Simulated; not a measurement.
# P2S3: a trial structure relaxed, part 2 of 3

Where does P2S3 go from the start given, tetradymite type (R-3m, No. 166)?

DFT PBE, scalar-relativistic, plane waves, PAW. The steps go on from the part before.

## 4. Relaxing cell and atoms

Contents of input.yaml:

```yaml
crystal:
  lattice:
    - [1.7295717047, 0.9985686893, 9.7904147676]
    - [-1.7295717047, 0.9985686893, 9.7904147676]
    - [0.0, -1.9971373786, 9.7904147676]
  atoms:
    - { symbol: P, position: [0.3872409081, 0.3872409081, 0.3872409081] }
    - { symbol: P, position: [0.6127590919, 0.6127590919, 0.6127590919] }
    - { symbol: S, position: [0.0, 0.0, 0.0] }
    - { symbol: S, position: [0.234815505, 0.234815505, 0.234815505] }
    - { symbol: S, position: [0.765184495, 0.765184495, 0.765184495] }
basis:
  ecutwfc: 420
kpoints:
  mp_grid: { grid: [12, 12, 12] }
hamiltonian:
  xc: pbe
scf:
  occupations: { method: gaussian, width: 0.02 }
output:
  forces: true
  stress: true
  eigenvalues: true
relax:
  adjacent_minimum: "off"
  f_tol: 0.01
  max_steps: 80
  cell: { stress_tol: 0.05 }
```

Command:

```sh
dft run input.yaml --threads 1 --pin off --max-ram 2560MiB --backend cpu --events-out ev --progress --plain --runs-dir out
```

The log of the run:

```text
Warning: RAYON_NUM_THREADS=1 ignored (pool sized by the plan → 1); use --threads N
basis.fft_grid_basis auto: the FFT boxes are laid along the combinations [[1, 0, -1], [0, 1, -1], [0, 0, 1]] of the cell's own vectors, 3.459, 3.459 and 9.992 Å long. The dense box has 24×24×72 points. Along the cell's own vectors, as sized, it would have 72×72×72, 9.00 times as many. Of the 12 symmetry operations that the crystal satisfies within crystal.symmetry.tolerance (time reversal apart; of a slab, those that keep its plane) the dense box along the cell's own vectors carries 12, and the one as laid loses 8 of those. basis.fft_grid_basis: typed keeps the cell's own vectors: state it where this run's energies or levels are differenced outside the engine with another run's, or held beside a run that keeps those vectors.
Engine: dft, x86_64-unknown-linux-gnu
Pseudopotentials: kind: paw
Pseudopotential: P, paw, valence charge 5, recommended cutoff 420 eV (normal), P.paw
Pseudopotential: S, paw, valence charge 6, recommended cutoff 420 eV (normal), S.paw
Functional definition: PBE
  parameter kappa = 0.804
  parameter beta = 0.06672455060314922
  exchange = pbe_x(kappa = kappa, mu = beta*pi^2/3)
  correlation = pbe_c(beta = beta)
Crystal: 5 atoms, lattice volume = 101.454 Å³
Basis set: ecut = 420 eV, 1983 PW (Γ), FFT grids on a1−a3, a2−a3, a3, exchange–correlation on 48×48×144 points (8 copies of the dense FFT grid, shifted against one another)
Bands: 19, of which v1, the nominal top of the filled ones, is band 14 counted from 1 (13 counted from 0)
Symmetry: 12 space group operations
Space group: R-3m (ITA 166), of the structure as read, at distance tolerance 4.7e-5 Å
k-points: 189 of 1728
Non-local potential: P, projectors of the file, l = 0: 2, l = 1: 2, l = 2: 2
Non-local potential: S, projectors of the file, l = 0: 2, l = 1: 2, l = 2: 2
PAW form: soft (Blöchl's): semilocal exchange-correlation on the pseudo side does not see the compensation charge
PAW one-centre angular grid: P, 110 points (default); XC on 64 Gauss nodes
PAW one-centre angular grid: S, 110 points (default); XC on 64 Gauss nodes
Initial density: superposition of atomic densities (neutral atoms: chi_scale 0, normalization atom), corrected by the library's trained network
Initial wavefunctions: pseudopotential atomic-orbital guess
Functional: x = pbe(κ = 0.804, μ = 0.2195149727645171), c = pbe(β = 0.06672455060314922)
SCF iter   1: F=—  HF=-4217.153966 eV  |F-HF|=—  |Δ(HF+E_count)|=         —  Δρ=4.70e-3  dr2=1.40e-1  ethr=1.77e-3  ⟨swp⟩=8.7  Hψ=24642  notcnv=0
preconditioner: auto → Resta (q_TF=auto, 2.201 Å⁻¹)  ε∞=5.4  [insulator: Δε(μ)=0.605 eV  Ē_g=9.305 eV  σ=0.020 eV  W_gap=1.00  n_scr=18 (ndim 8)  ℏωp=19.5 eV  f_vac=0.092  D(μ)=0.00/eV (n_scr^D=0)  ε∞_Penn≈5.4]
SCF iter   2: F=—  HF=-4217.138928 eV  |F-HF|=—  |Δ(HF+E_count)|=   1.50e-2  Δρ=2.22e-3  dr2=1.49e-2  ethr=5.00e-4  ⟨swp⟩=2.3  Hψ=5839  notcnv=0  defer=181
SCF iter   3: F=—  HF=-4217.137360 eV  |F-HF|=—  |Δ(HF+E_count)|=   1.57e-3  Δρ=8.48e-4  dr2=1.03e-3  ethr=5.31e-5  ⟨swp⟩=2.4  Hψ=5022  notcnv=0  defer=189
SCF iter   4: F=—  HF=-4217.137473 eV  |F-HF|=—  |Δ(HF+E_count)|=   1.13e-4  Δρ=2.49e-4  dr2=9.43e-5  ethr=3.69e-6  ⟨swp⟩=2.5  Hψ=5697  notcnv=0  defer=189
SCF iter   5: F=—  HF=-4217.137503 eV  |F-HF|=—  |Δ(HF+E_count)|=   3.05e-5  Δρ=5.74e-5  dr2=7.18e-6  ethr=3.37e-7  ⟨swp⟩=2.1  Hψ=5360  notcnv=0  defer=189
SCF iter   6: F=—  HF=-4217.137506 eV  |F-HF|=—  |Δ(HF+E_count)|=   3.25e-6  Δρ=2.15e-5  dr2=9.01e-7  ethr=2.57e-8  ⟨swp⟩=2.5  Hψ=5603  notcnv=0  defer=189
SCF iter   7: F=-4217.137507 eV  HF=-4217.137507 eV  |F-HF|=7.40e-8  |Δ(HF+E_count)|=   9.08e-7  Δρ=5.05e-6  dr2=5.01e-8  ethr=3.57e-10  ⟨swp⟩=9.7  Hψ=22061  notcnv=0
SCF 1 converged in 7 iterations: F = -4217.137507 eV  dr2 = 5.01e-8
relax step   1: F+E_penalty+E_count = -4217.13750728 eV  Δ(F+E_penalty+E_count) = +0.000e0 eV  max|allowed force component| = 4.009e-2 eV/Å  Δτ_max = 0.0000 Å  P = +0.201 GPa  Ω = 101.454 Å³  (7 SCF iters, dr2 threshold 1.00e-7 eV, accepted)
Crystal: 5 atoms, lattice volume = 101.738 Å³
Initial density: handed on by an earlier stage of this run
Initial wavefunctions: those handed on with the density
iter 1 solved again at ethr=2.80e-7 eV; its pass at ethr=3.10e-3 eV (dr2=7.84e-5 eV) is discarded
SCF iter   1: F=—  HF=-4217.137819 eV  |F-HF|=—  |Δ(HF+E_count)|=         —  Δρ=1.75e-4  dr2=7.43e-5  ethr=2.80e-7  ⟨swp⟩=3.7  Hψ=25983  notcnv=0
preconditioner: auto → Resta (q_TF=auto, 2.200 Å⁻¹)  ε∞=5.4  [insulator: Δε(μ)=0.573 eV  Ē_g=9.287 eV  σ=0.020 eV  W_gap=1.00  n_scr=18 (ndim 8)  ℏωp=19.5 eV  f_vac=0.093  D(μ)=0.00/eV (n_scr^D=0)  ε∞_Penn≈5.4]
SCF iter   2: F=—  HF=-4217.137825 eV  |F-HF|=—  |Δ(HF+E_count)|=   6.32e-6  Δρ=9.33e-5  dr2=1.29e-5  ethr=2.65e-7  ⟨swp⟩=2.5  Hψ=4861  notcnv=0
SCF iter   3: F=—  HF=-4217.137824 eV  |F-HF|=—  |Δ(HF+E_count)|=   8.53e-7  Δρ=4.68e-5  dr2=4.27e-6  ethr=4.61e-8  ⟨swp⟩=2.3  Hψ=4649  notcnv=0
SCF iter   4: F=—  HF=-4217.137824 eV  |F-HF|=—  |Δ(HF+E_count)|=   8.21e-9  Δρ=1.80e-5  dr2=8.79e-7  ethr=1.53e-8  ⟨swp⟩=3.0  Hψ=6038  notcnv=0
SCF iter   5: F=-4217.137824 eV  HF=-4217.137824 eV  |F-HF|=2.83e-8  |Δ(HF+E_count)|=   2.07e-8  Δρ=4.79e-6  dr2=3.51e-8  ethr=3.91e-10  ⟨swp⟩=4.3  Hψ=17923  notcnv=0
SCF 2 converged in 5 iterations: F = -4217.137824 eV  dr2 = 3.51e-8
relax step   2: F+E_penalty+E_count = -4217.13782409 eV  Δ(F+E_penalty+E_count) = -3.168e-4 eV  max|allowed force component| = 7.463e-3 eV/Å  Δτ_max = 0.0026 Å  P = +0.062 GPa  Ω = 101.738 Å³  energy of the carried Pulay correction = -2.222e-5 eV  (5 SCF iters, dr2 threshold 1.09e-7 eV, accepted)
Crystal: 5 atoms, lattice volume = 101.848 Å³
iter 1 solved again at ethr=3.02e-8 eV; its pass at ethr=3.10e-3 eV (dr2=8.47e-6 eV) is discarded
SCF iter   1: F=—  HF=-4217.137834 eV  |F-HF|=—  |Δ(HF+E_count)|=         —  Δρ=6.63e-5  dr2=8.50e-6  ethr=3.02e-8  ⟨swp⟩=3.2  Hψ=25476  notcnv=0
preconditioner: auto → Resta (q_TF=auto, 2.200 Å⁻¹)  ε∞=5.4  [insulator: Δε(μ)=0.578 eV  Ē_g=9.281 eV  σ=0.020 eV  W_gap=1.00  n_scr=18 (ndim 8)  ℏωp=19.5 eV  f_vac=0.093  D(μ)=0.00/eV (n_scr^D=0)  ε∞_Penn≈5.4]
SCF iter   2: F=—  HF=-4217.137852 eV  |F-HF|=—  |Δ(HF+E_count)|=   1.78e-5  Δρ=4.00e-5  dr2=1.64e-6  ethr=3.02e-8  ⟨swp⟩=2.0  Hψ=4248  notcnv=0
SCF iter   3: F=—  HF=-4217.137852 eV  |F-HF|=—  |Δ(HF+E_count)|=   6.12e-8  Δρ=2.01e-5  dr2=5.33e-7  ethr=5.85e-9  ⟨swp⟩=2.1  Hψ=4081  notcnv=0
SCF iter   4: F=-4217.137852 eV  HF=-4217.137852 eV  |F-HF|=2.67e-9  |Δ(HF+E_count)|=   9.54e-8  Δρ=4.16e-6  dr2=2.08e-8  ethr=1.11e-10  ⟨swp⟩=5.0  Hψ=19714  notcnv=0
SCF 3 converged in 4 iterations: F = -4217.137852 eV  dr2 = 2.08e-8
relax step   3: F+E_penalty+E_count = -4217.13785199 eV  Δ(F+E_penalty+E_count) = -2.791e-5 eV  max|allowed force component| = 3.467e-3 eV/Å  Δτ_max = 0.0006 Å  P = +0.002 GPa  Ω = 101.848 Å³  energy of the carried Pulay correction = -3.083e-5 eV  (4 SCF iters, dr2 threshold 3.11e-8 eV, accepted)
Initial wavefunctions: pseudopotential atomic-orbital guess (no wavefunctions were taken with the density)
iter 1 solved again at ethr=4.02e-7 eV; its pass at ethr=3.10e-3 eV (dr2=1.12e-4 eV) is discarded
SCF iter   1: F=—  HF=-4217.137866 eV  |F-HF|=—  |Δ(HF+E_count)|=         —  Δρ=5.24e-6  dr2=2.54e-8  ethr=4.02e-7  ⟨swp⟩=3.9  Hψ=35038  notcnv=0
eigensolver tolerance schedule: the retry pair's looser diagonalisation over-reported the residual by 4422.36 of it (diagonalisation noise at 1.34 of the residual, at the tolerance the schedule requests for it); recorded, not acted on — ethr = c·dr2/N_el stays at c = 1.0e-1
preconditioner: auto → Resta (q_TF=auto, 2.200 Å⁻¹)  ε∞=5.4  [insulator: Δε(μ)=0.578 eV  Ē_g=9.280 eV  σ=0.020 eV  W_gap=1.00  n_scr=18 (ndim 8)  ℏωp=19.5 eV  f_vac=0.093  D(μ)=0.00/eV (n_scr^D=0)  ε∞_Penn≈5.4]
SCF iter   2: F=—  HF=-4217.137885 eV  |F-HF|=—  |Δ(HF+E_count)|=   1.90e-5  Δρ=2.57e-6  dr2=6.55e-9  ethr=9.08e-11  ⟨swp⟩=4.1  Hψ=9745  notcnv=0
SCF iter   3: F=—  HF=-4217.137885 eV  |F-HF|=—  |Δ(HF+E_count)|=   2.12e-8  Δρ=1.52e-6  dr2=2.26e-9  ethr=2.34e-11  ⟨swp⟩=2.5  Hψ=4980  notcnv=0
SCF iter   4: F=—  HF=-4217.137885 eV  |F-HF|=—  |Δ(HF+E_count)|=   7.40e-9  Δρ=5.39e-7  dr2=9.72e-10  ethr=8.08e-12  ⟨swp⟩=2.0  Hψ=5982  notcnv=0
SCF iter   5: F=-4217.137885 eV  HF=-4217.137885 eV  |F-HF|=2.03e-10  |Δ(HF+E_count)|=  6.46e-11  Δρ=1.96e-7  dr2=2.33e-11  ethr=1.00e-12  ⟨swp⟩=5.0  Hψ=19203  notcnv=0
SCF 4 converged in 5 iterations: F = -4217.137885 eV  dr2 = 2.33e-11
relax step   4: F+E_penalty+E_count = -4217.13788457 eV  Δ(F+E_penalty+E_count) = -3.257e-5 eV  max|allowed force component| = 3.457e-3 eV/Å  Δτ_max = 0.0000 Å  P = +0.003 GPa  Ω = 101.848 Å³  stress off target by 1.03e-2 GPa  SCF on the basis re-selected at this cell (its energy is not comparable with the rows above)  (5 SCF iters)
basis re-selected at this cell: Δ(F+E_penalty+E_count) = -3.257e-5 eV, ΔP = +0.001 GPa vs the last step (what re-selecting the basis moved, of the pressure what is left beyond the Pulay correction that the steps carried, after the strain that the cell walked since its last selection, with what the two solves' SCF thresholds leave and, on support functions, any second-order correction that the steps lacked; it is no measure of the basis error at this ecutwfc). This SCF's stress stands 1.03e-2 GPa from its target on what of the cell is left free (relax.cell.stress_tol is 5.00e-2 GPa) and its largest allowed force component is 3.46e-3 eV/Å (relax.f_tol is 1.00e-2 eV/Å): within both
SCF converged after 5 iterations
Free energy (F): -4217.137885 eV
Harris-Foulkes:  -4217.137885 eV  (|F-HF|=2.03e-10)
Internal energy: -4217.137885 eV  (E = F + TS)
E sigma→0 (E₀):  -4217.137885 eV
Fermi energy:    6.678726 eV
--- Per-component energies (eV) ---
  E_band       = -11.840060
  E_kinetic    = 454.388331
  E_local      = -890.831226  (includes V_loc(G=0)·N_el)
  E_nonlocal   = 153.943934
  E_hartree    = 340.352725
  E_xc         = -411.405328
  E_vxc        = -380.342917  (∫ρ·V_xc dr)
  E_paw        = -2939.080000  (= ΣΔE_a)
  E_vpaw       = -29.703710  (= ΣTr[D̂ρ^β])
  E_aug_tail   = 0.000013  (compensation charges beyond the density's cutoff)
  E_ewald      = -924.506333
  E_smearing   = -0.000000  (= −TS)
  E_closure    = -0.000000  (closes the sum)
  Σ components = -4217.137885   (vs F -4217.137885, Δ=0.00e0)
--- Forces (eV/Å), atoms counted from 1 ---
  atom   1  P     -0.00000000     0.00000000    -0.00177080
  atom   2  P      0.00000000    -0.00000000     0.00177080
  atom   3  S     -0.00000000     0.00000000     0.00000000
  atom   4  S      0.00000000    -0.00000000     0.00345682
  atom   5  S     -0.00000000     0.00000000    -0.00345682
  max |Σ_I F_I| component: 2.31e-18 eV/Å
--- Stress (GPa, compression-positive) ---
        0.009047       0.000000      -0.000000
        0.000000       0.009047      -0.000000
       -0.000000      -0.000000      -0.010309
  P = ⅓ Tr σ = 0.0026 GPa (0.026 kbar)
--- Band table (eV; the first three rows and the last of 189) ---
  k-point 0: bands = ["-10.1608", "-9.2868", "-7.5256", "-3.2323", "-0.6893", "3.4930", "3.6103", "3.6103", "3.6885", "3.6885", "4.3092", "4.3092", "4.8404", "6.0442", "7.0156", "7.0541", "7.0541", "8.6831", "8.6831"]
  k-point 1: bands = ["-10.0669", "-9.1991", "-7.4636", "-3.2086", "-0.8074", "2.7046", "3.0167", "3.2194", "3.5197", "3.5929", "3.8777", "4.4592", "5.4717", "6.0904", "7.0886", "7.2270", "7.6724", "8.5599", "8.8212"]
  k-point 2: bands = ["-9.7880", "-8.9403", "-7.2890", "-3.1813", "-1.2439", "1.4036", "2.1615", "2.6543", "2.7635", "3.2238", "3.7629", "4.5449", "5.1995", "6.1805", "7.5617", "7.6072", "8.3250", "9.0857", "9.1909"]
  k-point 188: bands = ["-10.1547", "-9.3038", "-7.5015", "-3.3117", "-0.5213", "3.1092", "3.6086", "3.6086", "3.6919", "3.6919", "4.3059", "4.3059", "5.3406", "5.8093", "7.0407", "7.0663", "7.0663", "8.6644", "8.6644"]
--- Relaxed structure (3 steps of the walk, 3 accepted, 1 SCFs on fresh bases) ---
  F+E_penalty+E_count = -4217.13788457 eV   max|allowed force component| = 3.457e-3 eV/Å   (the final SCF, on the basis selected at the relaxed cell)
  cell:  # Å, volume = 101.8485 Å³
    - [1.7310728075083521, 0.999435351401788, 9.811449991629377]
    - [-1.7310728075083521, 0.999435351401788, 9.811449991629377]
    - [-2.7944264964954043e-33, -1.998870702803576, 9.811449991629377]
  atoms:
    - { symbol: P, position: [0.38734950016464575, 0.38734950016464575, 0.38734950016464575] }
    - { symbol: P, position: [0.6126504998353541, 0.6126504998353541, 0.6126504998353541] }
    - { symbol: S, position: [-8.859295122601051e-21, -8.859295122601057e-21, -8.859295122601131e-21] }
    - { symbol: S, position: [0.23484969936557895, 0.23484969936557895, 0.23484969936557895] }
    - { symbol: S, position: [0.765150300634421, 0.765150300634421, 0.765150300634421] }
```

It took 42 s on 1 thread of Intel Xeon 6975P-C (Granite Rapids), shared host; peak memory 0.62 GiB.

Step by step:

| step | E - E(step 1) (eV/cell) | largest force component (eV/Å) | pressure (GPa) | volume (Å³) |
| --- | --- | --- | --- | --- |
| 1 | 0.0000 | 0.0401 | 0.20 | 101.45 |
| 2 | -0.0003 | 0.0075 | 0.06 | 101.74 |
| 3 | -0.0003 | 0.0035 | 0.00 | 101.85 |
| 4 | -0.0004 | 0.0035 | 0.00 | 101.85 |

Step 1 is the start. Step 4 repeats the geometry before it on a plane-wave basis chosen anew for that cell, so its energy need not be comparable with the rows above.

Lengths and angles in the start's conventional setting:

|  | before | after | change |
| --- | --- | --- | --- |
| a (Å) | 3.459 | 3.462 | +0.1 % |
| b (Å) | 3.459 | 3.462 | +0.1 % |
| c (Å) | 29.371 | 29.434 | +0.2 % |
| volume (Å³/atom) | 20.29 | 20.37 | +0.4 % |
| shortest distance (Å) | 2.389 | 2.389 | 0.0 % |
| space group (0.01 Å) | R-3m | R-3m | same |

Forces and stress were held to the start's 12 operations: a distortion of lower symmetry was not tested.

[end of part 2 of 3]
